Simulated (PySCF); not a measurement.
# He: the SCF solver's settings

The same problem is solved with other solver options, one edit a run.

Program: PySCF 2.14.0. Level of theory: method and basis as typed in the scripts. These are calculated values, not measurements.

3 further runs of the same task are left out: 3 that didn't finish.

## 1. The atom

He: 1 atom, charge 0, spin multiplicity 1.

## 2. The base run

Contents of input.py:

```python
from pyscf import gto, scf, cc

mol = gto.M(
    atom='He 0 0 0',
    basis='6-311g**',
    charge=0,
    spin=0,
    verbose=4,
)
mf = scf.RHF(mol)
mf.kernel()
mycc = cc.CCSD(mf)
mycc.kernel()
e = mycc.eaccsd(nroots=5)[0]
print('roots (eV) =', (e*27.211386).round(3))
mf.dip_moment()
print('orbital energies (hartree):', mf.mo_energy[..., max(0, mol.nelec[1]-3):mol.nelec[0]+3].round(4))
```

The run is started by

```console
$ OMP_NUM_THREADS=1 python input.py
```

Its log is not repeated here.

In short: E(SCF) = -2.859895 Eh, 4 cycles, E(CCSD) − E(SCF) = -0.03068 Eh, attachment roots 22.376, 40.124, 40.124, 40.124, 52.780 eV.

Positive EA roots mean that the added electron is unbound.

## 3. Damping 0.8

Variant 1 changes damping: none → 0.8.

input.py: that of step 2 with these lines changed.

```diff
@@ -10,2 +10,4 @@
 mf = scf.RHF(mol)
+mf.damp = 0.8
+mf.diis_start_cycle = 8
 mf.kernel()
```

The run is started by

```console
$ OMP_NUM_THREADS=1 python input.py
```

Output (excerpt; [...] marks lines left out):

```text
[lines on the frontier levels of each cycle are left out]
PySCF version 2.14.0

[INPUT] verbose = 4
[INPUT] num. atoms = 1
[INPUT] num. electrons = 2
[INPUT] charge = 0
[INPUT] spin (= nelec alpha-beta = 2S) = 0
[INPUT] symmetry False subgroup None
[INPUT] Mole.unit = angstrom
[INPUT] Symbol           X                Y                Z      unit          X                Y                Z       unit  Magmom
[INPUT]  1 He     0.000000000000   0.000000000000   0.000000000000 AA    0.000000000000   0.000000000000   0.000000000000 Bohr   0.0

nuclear repulsion = 0
number of shells = 4
number of NR pGTOs = 8
number of NR cGTOs = 6
basis = 6-311g**
ecp = {}

******** <class 'pyscf.scf.hf.RHF'> ********
method = RHF
initial guess = minao
damping factor = 0.8
level_shift factor = 0
DIIS = <class 'pyscf.scf.diis.CDIIS'>
diis_start_cycle = 8
diis_space = 8
diis_damp = 0
SCF conv_tol = 1e-09
SCF conv_tol_grad = None
SCF max_cycles = 50
direct_scf = True
direct_scf_tol = 1e-13
Set gradient conv threshold to 3.16228e-05
Initial guess from minao.
init E= -2.85934799297801
cycle= 1 E= -2.85989288847671  delta_E= -0.000545  |g|= 0.00433  |ddm|= 0.0209
cycle= 2 E= -2.85989368315271  delta_E= -7.95e-07  |g|= 0.00357  |ddm|= 0.000592
cycle= 3 E= -2.85989422868316  delta_E= -5.46e-07  |g|= 0.00295  |ddm|= 0.000491
cycle= 4 E= -2.85989460322633  delta_E= -3.75e-07  |g|= 0.00244  |ddm|= 0.000407
cycle= 5 E= -2.85989486040596  delta_E= -2.57e-07  |g|= 0.00201  |ddm|= 0.000338
cycle= 6 E= -2.85989503701825  delta_E= -1.77e-07  |g|= 0.00166  |ddm|= 0.000281
cycle= 7 E= -2.85989515831605  delta_E= -1.21e-07  |g|= 0.00137  |ddm|= 0.000233
cycle= 8 E= -2.85989541891101  delta_E= -2.61e-07  |g|= 0.00018  |ddm|= 0.000966
cycle= 9 E= -2.85989542444476  delta_E= -5.53e-09  |g|= 2.58e-05  |ddm|= 0.000144
cycle= 10 E= -2.8598954245692  delta_E= -1.24e-10  |g|= 1.51e-07  |ddm|= 2.49e-05
Extra cycle  E= -2.85989542456921  delta_E= -6.66e-15  |g|= 2.45e-08  |ddm|= 1.57e-07
converged SCF energy = -2.85989542456921

******** <class 'pyscf.cc.ccsd.CCSD'> ********
CC2 = 0
CCSD nocc = 1, nmo = 6
max_cycle = 50
direct = 0
conv_tol = 1e-07
conv_tol_normt = 1e-05
diis_space = 6
diis_start_cycle = 0
diis_start_energy_diff = 1e+09
Init t2, MP2 energy = -2.88457791227705  E_corr(MP2) -0.0246824877078386
Init E_corr(CCSD) = -0.0246824877078387
cycle = 1  E_corr(CCSD) = -0.0293884530186115  dE = -0.00470596531  norm(t1,t2) = 0.0144927
cycle = 2  E_corr(CCSD) = -0.0303687724654253  dE = -0.000980319447  norm(t1,t2) = 0.00367506
cycle = 3  E_corr(CCSD) = -0.0306834886250701  dE = -0.00031471616  norm(t1,t2) = 0.00107926
cycle = 4  E_corr(CCSD) = -0.0306756781580338  dE = 7.81046704e-06  norm(t1,t2) = 8.22891e-05
cycle = 5  E_corr(CCSD) = -0.0306757045305188  dE = -2.63724849e-08  norm(t1,t2) = 1.96883e-06
CCSD converged
E(CCSD) = -2.890571129099726  E_corr = -0.03067570453051877

******** <class 'pyscf.cc.eom_rccsd.EOMEA'> ********
max_space = 20
max_cycle = 50
conv_tol = 1e-07
partition = None
EOM-CCSD root 0 E = 0.8223030953298442  qpwt = 0.989249  conv = True
EOM-CCSD root 1 E = 1.474547921154437  qpwt = 0.988557  conv = True
EOM-CCSD root 2 E = 1.474547921154437  qpwt = 0.494279  conv = True
EOM-CCSD root 3 E = 1.474547921154437  qpwt = 0.494279  conv = True
EOM-CCSD root 4 E = 1.939628586082018  qpwt = 0.0118898  conv = True
roots (eV) = [22.376 40.124 40.124 40.124 52.78 ]
Dipole moment(X, Y, Z, Debye):  0.00000,  0.00000,  0.00000
orbital energies (hartree): [-0.9169  0.8294  1.5029  1.5029]
```

Run time: 0.36 s. Hardware: 1 thread of AMD EPYC 9R45, shared host.

This run: E(SCF) = -2.859895 Eh (no change), 10 cycles, E(CCSD) − E(SCF) = -0.03068 Eh, attachment roots 22.376, 40.124, 40.124, 40.124, 52.780 eV.

The script also starts DIIS later, which adds to the count of cycles.

## 4. Level shift 5 hartree

Variant 2 changes level shift: none → 5 hartree.

input.py: that of step 2 with these lines changed.

```diff
@@ -10,2 +10,3 @@
 mf = scf.RHF(mol)
+mf.level_shift = 5.0
 mf.kernel()
```

The run is started by

```console
$ OMP_NUM_THREADS=1 python input.py
```

Output:

```text
[... 22 set-up lines left out, the same as in an earlier log ...]
damping factor = 0
level_shift factor = 5.0
[... 1 set-up line left out, the same as in an earlier log ...]
diis_start_cycle = 1
[... 9 set-up lines left out, the same as in an earlier log ...]
init E= -2.85934799297801
  HOMO = -0.917000480570071  LUMO = 5.82854081186522  gap/eV = 183.55553
cycle= 1 E= -2.85984485272552  delta_E= -0.000497  |g|= 0.02  |ddm|= 0.00932
  HOMO = -0.917992813208902  LUMO = 5.82885737179193  gap/eV = 183.59114
cycle= 2 E= -2.85987411696501  delta_E= -2.93e-05  |g|= 0.0108  |ddm|= 0.00508
  HOMO = -0.917815284592673  LUMO = 5.82903920160011  gap/eV = 183.59126
cycle= 3 E= -2.85988513255938  delta_E= -1.1e-05  |g|= 0.0063  |ddm|= 0.00329
  HOMO = -0.916866067085275  LUMO = 5.82943051827209  gap/eV = 183.57608
cycle= 4 E= -2.85989014037343  delta_E= -5.01e-06  |g|= 0.00413  |ddm|= 0.0022
  HOMO = -0.916869628194983  LUMO = 5.82943184239958  gap/eV = 183.57621
cycle= 5 E= -2.8598925736428  delta_E= -2.43e-06  |g|= 0.00296  |ddm|= 0.00143
  HOMO = -0.916870435625041  LUMO = 5.82943266145677  gap/eV = 183.57626
cycle= 6 E= -2.85989386413997  delta_E= -1.29e-06  |g|= 0.00218  |ddm|= 0.000977
  HOMO = -0.916870850094894  LUMO = 5.82943311683914  gap/eV = 183.57628
cycle= 7 E= -2.85989456743172  delta_E= -7.03e-07  |g|= 0.00162  |ddm|= 0.000694
  HOMO = -0.916871066830156  LUMO = 5.82943336069352  gap/eV = 183.57629
cycle= 8 E= -2.85989495346138  delta_E= -3.86e-07  |g|= 0.0012  |ddm|= 0.000502
  HOMO = -0.916871178182848  LUMO = 5.82943348707112  gap/eV = 183.57630
cycle= 9 E= -2.85989516565474  delta_E= -2.12e-07  |g|= 0.000892  |ddm|= 0.000367
  HOMO = -0.916871172186743  LUMO = 5.82943350660651  gap/eV = 183.57630
cycle= 10 E= -2.85989528229773  delta_E= -1.17e-07  |g|= 0.000661  |ddm|= 0.00027
  HOMO = -0.916871194081067  LUMO = 5.82943353036926  gap/eV = 183.57630
cycle= 11 E= -2.85989534640246  delta_E= -6.41e-08  |g|= 0.00049  |ddm|= 0.0002
  HOMO = -0.916871208708763  LUMO = 5.82943353800543  gap/eV = 183.57630
cycle= 12 E= -2.85989538162679  delta_E= -3.52e-08  |g|= 0.000364  |ddm|= 0.000148
  HOMO = -0.916871230347417  LUMO = 5.82943356330122  gap/eV = 183.57630
cycle= 13 E= -2.85989540097865  delta_E= -1.94e-08  |g|= 0.00027  |ddm|= 0.000109
  HOMO = -0.91687123039714  LUMO = 5.82943355776079  gap/eV = 183.57630
cycle= 14 E= -2.85989541161015  delta_E= -1.06e-08  |g|= 0.0002  |ddm|= 8.09e-05
  HOMO = -0.916871230568103  LUMO = 5.82943355465918  gap/eV = 183.57630
cycle= 15 E= -2.85989541745054  delta_E= -5.84e-09  |g|= 0.000148  |ddm|= 5.99e-05
  HOMO = -0.91687123071804  LUMO = 5.82943355293842  gap/eV = 183.57630
cycle= 16 E= -2.85989542065884  delta_E= -3.21e-09  |g|= 0.00011  |ddm|= 4.44e-05
  HOMO = -0.916871230820423  LUMO = 5.82943355199018  gap/eV = 183.57630
cycle= 17 E= -2.85989542242121  delta_E= -1.76e-09  |g|= 8.14e-05  |ddm|= 3.29e-05
  HOMO = -0.916871230882523  LUMO = 5.82943355146718  gap/eV = 183.57630
cycle= 18 E= -2.8598954233893  delta_E= -9.68e-10  |g|= 6.03e-05  |ddm|= 2.44e-05
  HOMO = -0.91687123091814  LUMO = 5.82943355117945  gap/eV = 183.57630
cycle= 19 E= -2.85989542392108  delta_E= -5.32e-10  |g|= 4.47e-05  |ddm|= 1.81e-05
  HOMO = -0.916871230940455  LUMO = 5.82943355102476  gap/eV = 183.57630
cycle= 20 E= -2.85989542421319  delta_E= -2.92e-10  |g|= 3.31e-05  |ddm|= 1.34e-05
  HOMO = -0.916871230944481  LUMO = 5.82943355092878  gap/eV = 183.57630
cycle= 21 E= -2.85989542437365  delta_E= -1.6e-10  |g|= 2.45e-05  |ddm|= 9.93e-06
  HOMO = -0.916875670124665  LUMO = 0.829431731848402  gap/eV = 47.51944
Extra cycle  E= -2.85989542456585  delta_E= -1.92e-10  |g|= 3.57e-06  |ddm|= 2.44e-05
converged SCF energy = -2.85989542456585

******** <class 'pyscf.cc.ccsd.CCSD'> ********
CC2 = 0
CCSD nocc = 1, nmo = 6
max_cycle = 50
direct = 0
conv_tol = 1e-07
conv_tol_normt = 1e-05
diis_space = 6
diis_start_cycle = 0
diis_start_energy_diff = 1e+09
Init t2, MP2 energy = -2.88457794241114  E_corr(MP2) -0.0246825178452896
Init E_corr(CCSD) = -0.0246825178480783
cycle = 1  E_corr(CCSD) = -0.0293884668475396  dE = -0.004705949  norm(t1,t2) = 0.0144927
cycle = 2  E_corr(CCSD) = -0.0303687774332005  dE = -0.000980310586  norm(t1,t2) = 0.00367503
cycle = 3  E_corr(CCSD) = -0.0306834886004773  dE = -0.000314711167  norm(t1,t2) = 0.00107925
cycle = 4  E_corr(CCSD) = -0.0306756781661862  dE = 7.81043429e-06  norm(t1,t2) = 8.22894e-05
cycle = 5  E_corr(CCSD) = -0.0306757045335403  dE = -2.63673541e-08  norm(t1,t2) = 1.96885e-06
CCSD converged
E(CCSD) = -2.890571129099388  E_corr = -0.03067570453354027

******** <class 'pyscf.cc.eom_rccsd.EOMEA'> ********
max_space = 20
max_cycle = 50
conv_tol = 1e-07
partition = None
EOM-CCSD root 0 E = 0.8223030934834278  qpwt = 0.989249  conv = True
EOM-CCSD root 1 E = 1.474547918662109  qpwt = 0.988557  conv = True
EOM-CCSD root 2 E = 1.474547918662109  qpwt = 0.988557  conv = True
EOM-CCSD root 3 E = 1.474547918662111  qpwt = 0.988557  conv = True
EOM-CCSD root 4 E = 1.939628554919372  qpwt = 0.0118896  conv = True
roots (eV) = [22.376 40.124 40.124 40.124 52.78 ]
Dipole moment(X, Y, Z, Debye):  0.00000,  0.00000,  0.00000
orbital energies (hartree): [-0.9169  0.8294  1.5029  1.5029]
```

Run time: 0.4 s. Hardware: 1 thread of AMD EPYC 9R45, shared host.

Outcome: E(SCF) = -2.859895 Eh (no change), 21 cycles, E(CCSD) − E(SCF) = -0.03068 Eh, attachment roots 22.376, 40.124, 40.124, 40.124, 52.780 eV.

## 5. Level shift 1 hartree

Variant 3 changes level shift: none → 1 hartree.

input.py: that of step 2 with these lines changed.

```diff
@@ -10,2 +10,3 @@
 mf = scf.RHF(mol)
+mf.level_shift = 1.0
 mf.kernel()
```

The run is started by

```console
$ OMP_NUM_THREADS=1 python input.py
```

Output (excerpt; [...] marks lines left out):

```text
[lines on the frontier levels of each cycle are left out]
[... 23 set-up lines left out, the same as in an earlier log ...]
level_shift factor = 1.0
[... 11 set-up lines left out, the same as in an earlier log ...]
init E= -2.85934799297801
cycle= 1 E= -2.85988096479809  delta_E= -0.000533  |g|= 0.00953  |ddm|= 0.0161
cycle= 2 E= -2.85989310387583  delta_E= -1.21e-05  |g|= 0.00304  |ddm|= 0.00509
cycle= 3 E= -2.85989507660195  delta_E= -1.97e-06  |g|= 0.00104  |ddm|= 0.00216
cycle= 4 E= -2.85989537892864  delta_E= -3.02e-07  |g|= 0.000373  |ddm|= 0.000824
cycle= 5 E= -2.85989541851272  delta_E= -3.96e-08  |g|= 0.000136  |ddm|= 0.000284
cycle= 6 E= -2.85989542376557  delta_E= -5.25e-09  |g|= 4.97e-05  |ddm|= 0.000102
cycle= 7 E= -2.85989542446262  delta_E= -6.97e-10  |g|= 1.81e-05  |ddm|= 3.68e-05
Extra cycle  E= -2.85989542456737  delta_E= -1.05e-10  |g|= 2.64e-06  |ddm|= 1.8e-05
converged SCF energy = -2.85989542456737

******** <class 'pyscf.cc.ccsd.CCSD'> ********
CC2 = 0
CCSD nocc = 1, nmo = 6
max_cycle = 50
direct = 0
conv_tol = 1e-07
conv_tol_normt = 1e-05
diis_space = 6
diis_start_cycle = 0
diis_start_energy_diff = 1e+09
Init t2, MP2 energy = -2.88457793449182  E_corr(MP2) -0.0246825099244466
Init E_corr(CCSD) = -0.0246825099259693
cycle = 1  E_corr(CCSD) = -0.0293884632117021  dE = -0.00470595329  norm(t1,t2) = 0.0144927
cycle = 2  E_corr(CCSD) = -0.0303687761266613  dE = -0.000980312915  norm(t1,t2) = 0.00367504
cycle = 3  E_corr(CCSD) = -0.0306834886062547  dE = -0.00031471248  norm(t1,t2) = 0.00107925
cycle = 4  E_corr(CCSD) = -0.0306756781634018  dE = 7.81044285e-06  norm(t1,t2) = 8.22893e-05
cycle = 5  E_corr(CCSD) = -0.0306757045321037  dE = -2.63687019e-08  norm(t1,t2) = 1.96884e-06
CCSD converged
E(CCSD) = -2.890571129099476  E_corr = -0.03067570453210368

******** <class 'pyscf.cc.eom_rccsd.EOMEA'> ********
max_space = 20
max_cycle = 50
conv_tol = 1e-07
partition = None
EOM-CCSD root 0 E = 0.822303093968747  qpwt = 0.989249  conv = True
EOM-CCSD root 1 E = 1.47454791931863  qpwt = 0.988557  conv = True
EOM-CCSD root 2 E = 1.474547919318632  qpwt = 0.988557  conv = True
EOM-CCSD root 3 E = 1.474547919318633  qpwt = 0.988557  conv = True
EOM-CCSD root 4 E = 1.939628563078136  qpwt = 0.0118897  conv = True
roots (eV) = [22.376 40.124 40.124 40.124 52.78 ]
Dipole moment(X, Y, Z, Debye):  0.00000,  0.00000,  0.00000
orbital energies (hartree): [-0.9169  0.8294  1.5029  1.5029]
```

Wall time 0.44 s (1 thread of AMD EPYC 9R45, shared host).

Result: E(SCF) = -2.859895 Eh (no change), 7 cycles, E(CCSD) − E(SCF) = -0.03068 Eh, attachment roots 22.376, 40.124, 40.124, 40.124, 52.780 eV.

## 6. Convergence threshold 1e-05 hartree

Variant 4 changes convergence threshold: default → 1e-05 hartree.

input.py: that of step 2 with these lines changed.

```diff
@@ -10,2 +10,3 @@
 mf = scf.RHF(mol)
+mf.conv_tol = 1e-05
 mf.kernel()
```

The run is started by

```console
$ OMP_NUM_THREADS=1 python input.py
```

Output:

```text
[... 28 set-up lines left out, the same as in an earlier log ...]
SCF conv_tol = 1e-05
[... 4 set-up lines left out, the same as in an earlier log ...]
Set gradient conv threshold to 0.00316228
[... 1 set-up line left out, the same as in an earlier log ...]
init E= -2.85934799297801
cycle= 1 E= -2.85989288847671  delta_E= -0.000545  |g|= 0.00433  |ddm|= 0.0209
cycle= 2 E= -2.8598953713739  delta_E= -2.48e-06  |g|= 0.000558  |ddm|= 0.00296
Extra cycle  E= -2.85989542340115  delta_E= -5.2e-08  |g|= 7.92e-05  |ddm|= 0.00044
converged SCF energy = -2.85989542340115

******** <class 'pyscf.cc.ccsd.CCSD'> ********
CC2 = 0
CCSD nocc = 1, nmo = 6
max_cycle = 50
direct = 0
conv_tol = 1e-07
conv_tol_normt = 1e-05
diis_space = 6
diis_start_cycle = 0
diis_start_energy_diff = 1e+09
Init t2, MP2 energy = -2.88457844753581  E_corr(MP2) -0.0246830241346501
Init E_corr(CCSD) = -0.0246830251096527
cycle = 1  E_corr(CCSD) = -0.0293886945960707  dE = -0.00470566949  norm(t1,t2) = 0.0144914
cycle = 2  E_corr(CCSD) = -0.0303688597781255  dE = -0.000980165182  norm(t1,t2) = 0.00367438
cycle = 3  E_corr(CCSD) = -0.0306834889126017  dE = -0.000314629134  norm(t1,t2) = 0.00107902
cycle = 4  E_corr(CCSD) = -0.0306756794184359  dE = 7.80949417e-06  norm(t1,t2) = 8.22939e-05
cycle = 5  E_corr(CCSD) = -0.030675705693717  dE = -2.62752811e-08  norm(t1,t2) = 1.96917e-06
CCSD converged
E(CCSD) = -2.890571129094872  E_corr = -0.03067570569371698

******** <class 'pyscf.cc.eom_rccsd.EOMEA'> ********
max_space = 20
max_cycle = 50
conv_tol = 1e-07
partition = None
EOM-CCSD root 0 E = 0.8223030628064014  qpwt = 0.989249  conv = True
EOM-CCSD root 1 E = 1.474547889650435  qpwt = 0.988557  conv = True
EOM-CCSD root 2 E = 1.474547889650436  qpwt = 0.988557  conv = True
EOM-CCSD root 3 E = 1.47454788965044  qpwt = 0.988557  conv = True
EOM-CCSD root 4 E = 1.93962775662128  qpwt = 0.0118864  conv = True
roots (eV) = [22.376 40.124 40.124 40.124 52.78 ]
Dipole moment(X, Y, Z, Debye):  0.00000,  0.00000,  0.00000
orbital energies (hartree): [-0.9169  0.8294  1.5028  1.5028]
```

It took 0.38 s on 1 thread of AMD EPYC 9R45, shared host.

Outcome: E(SCF) = -2.859895 Eh (no change), 2 cycles, E(CCSD) − E(SCF) = -0.03068 Eh, attachment roots 22.376, 40.124, 40.124, 40.124, 52.780 eV.

## 7. Point-group symmetry on

Variant 5 changes point-group symmetry: off → on.

input.py: that of step 2 with these lines changed.

```diff
@@ -7,2 +7,3 @@
     spin=0,
+    symmetry=True,
     verbose=4,
```

The run is started by

```console
$ OMP_NUM_THREADS=1 python input.py
```

Output (excerpt; [...] marks lines left out):

```text
[... 7 set-up lines left out, the same as in an earlier log ...]
[INPUT] symmetry True subgroup None
[... 5 set-up lines left out, the same as in an earlier log ...]
point group symmetry = SO3
symmetry origin: [0. 0. 0.]
symmetry axis x: [1. 0. 0.]
symmetry axis y: [0. 1. 0.]
symmetry axis z: [0. 0. 1.]
num. orbitals of irrep s+0 = 3
num. orbitals of irrep p-1 = 1
num. orbitals of irrep p+0 = 1
num. orbitals of irrep p+1 = 1
[... 6 set-up lines left out, the same as in an earlier log ...]
******** <class 'pyscf.scf.hf_symm.SymAdaptedRHF'> ********
method = SymAdaptedRHF
[... 12 set-up lines left out, the same as in an earlier log ...]
Freeze 0 electrons in irreps []
    2 free electrons in irreps s+0 p-1 p+0 p+1
[... 2 set-up lines left out, the same as in an earlier log ...]
init E= -2.85934799297801
cycle= 1 E= -2.85989288847671  delta_E= -0.000545  |g|= 0.00433  |ddm|= 0.0209
cycle= 2 E= -2.8598953713739  delta_E= -2.48e-06  |g|= 0.000558  |ddm|= 0.00296
cycle= 3 E= -2.85989542453389  delta_E= -5.32e-08  |g|= 1.09e-05  |ddm|= 0.000504
cycle= 4 E= -2.85989542456921  delta_E= -3.53e-11  |g|= 1.84e-09  |ddm|= 1.31e-05
Extra cycle  E= -2.85989542456921  delta_E=    0  |g|= 2.3e-10  |ddm|= 1.65e-09
converged SCF energy = -2.85989542456921

******** <class 'pyscf.cc.ccsd.CCSD'> ********
CC2 = 0
CCSD nocc = 1, nmo = 6
max_cycle = 50
direct = 0
conv_tol = 1e-07
conv_tol_normt = 1e-05
diis_space = 6
diis_start_cycle = 0
diis_start_energy_diff = 1e+09
Init t2, MP2 energy = -2.88457791207981  E_corr(MP2) -0.0246824875106069
Init E_corr(CCSD) = -0.0246824875106069
cycle = 1  E_corr(CCSD) = -0.0293884529287585  dE = -0.00470596542  norm(t1,t2) = 0.0144927
cycle = 2  E_corr(CCSD) = -0.0303687724331819  dE = -0.000980319504  norm(t1,t2) = 0.00367507
cycle = 3  E_corr(CCSD) = -0.0306834886252956  dE = -0.000314716192  norm(t1,t2) = 0.00107926
cycle = 4  E_corr(CCSD) = -0.0306756781580016  dE = 7.81046729e-06  norm(t1,t2) = 8.22891e-05
cycle = 5  E_corr(CCSD) = -0.0306757045305208  dE = -2.63725192e-08  norm(t1,t2) = 1.96883e-06
CCSD converged
E(CCSD) = -2.890571129099729  E_corr = -0.03067570453052076

******** <class 'pyscf.cc.eom_rccsd.EOMEA'> ********
max_space = 20
max_cycle = 50
conv_tol = 1e-07
partition = None
EOM-CCSD root 0 E = 0.8223030953418884  qpwt = 0.989249  conv = True
EOM-CCSD root 1 E = 1.474547921169311  qpwt = 0.988557  conv = True
EOM-CCSD root 2 E = 1.474547921169313  qpwt = 0.988557  conv = True
EOM-CCSD root 3 E = 1.474547921169316  qpwt = 0.988557  conv = True
EOM-CCSD root 4 E = 1.939628586316579  qpwt = 0.0118898  conv = True
roots (eV) = [22.376 40.124 40.124 40.124 52.78 ]
Dipole moment(X, Y, Z, Debye):  0.00000,  0.00000,  0.00000
orbital energies (hartree): [-0.9169  0.8294  1.5029  1.5029]
```

It took 0.35 s on 1 thread of AMD EPYC 9R45, shared host.

Result: E(SCF) = -2.859895 Eh (no change), 4 cycles, E(CCSD) − E(SCF) = -0.03068 Eh, attachment roots 22.376, 40.124, 40.124, 40.124, 52.780 eV.

## 8. All runs together

```
                                run  E(SCF) (hartree)  from base (eV)  cycles  gap (eV)                                    after the SCF
                               base         -2.859895               0       4     47.52  CCSD correlation -0.835 eV, first root 22.38 eV
                        damping 0.8         -2.859895          0.0000      10     47.52  CCSD correlation -0.835 eV, first root 22.38 eV
              level shift 5 hartree         -2.859895          0.0000      21     47.52  CCSD correlation -0.835 eV, first root 22.38 eV
              level shift 1 hartree         -2.859895          0.0000       7     47.52  CCSD correlation -0.835 eV, first root 22.38 eV
convergence threshold 1e-05 hartree         -2.859895          0.0000       2     47.52  CCSD correlation -0.835 eV, first root 22.38 eV
            point-group symmetry on         -2.859895          0.0000       4     47.52  CCSD correlation -0.835 eV, first root 22.38 eV
```

Wall time on 1 thread of AMD EPYC 9R45, shared host, start-up included: base 0.38 s; damping 0.8 0.36 s; level shift 5 hartree 0.4 s; level shift 1 hartree 0.44 s; convergence threshold 1e-05 hartree 0.38 s; point-group symmetry on 0.35 s.

Distance from each run's final energy (log10 hartree) by cycle:

```
                    run  cycle 1  cycle 2  cycle 3  cycle 5  cycle 8  cycle 12
                   base     -5.6     -7.3    -10.5     done     done      done
            damping 0.8     -5.6     -5.8     -5.9     -6.2     -8.2      done
  level shift 5 hartree     -4.3     -4.7     -5.0     -5.5     -6.3      -7.4
  level shift 1 hartree     -4.8     -5.6     -6.5     -8.2     done      done
point-group symmetry on     -5.6     -7.3    -10.5     done     done      done
```

No change of the SCF energy comes from damping 0.8 or level shift 5 hartree or level shift 1 hartree or convergence threshold 1e-05 hartree or point-group symmetry on. The base needs 4 cycles and the run with level shift 5 hartree needs 21.
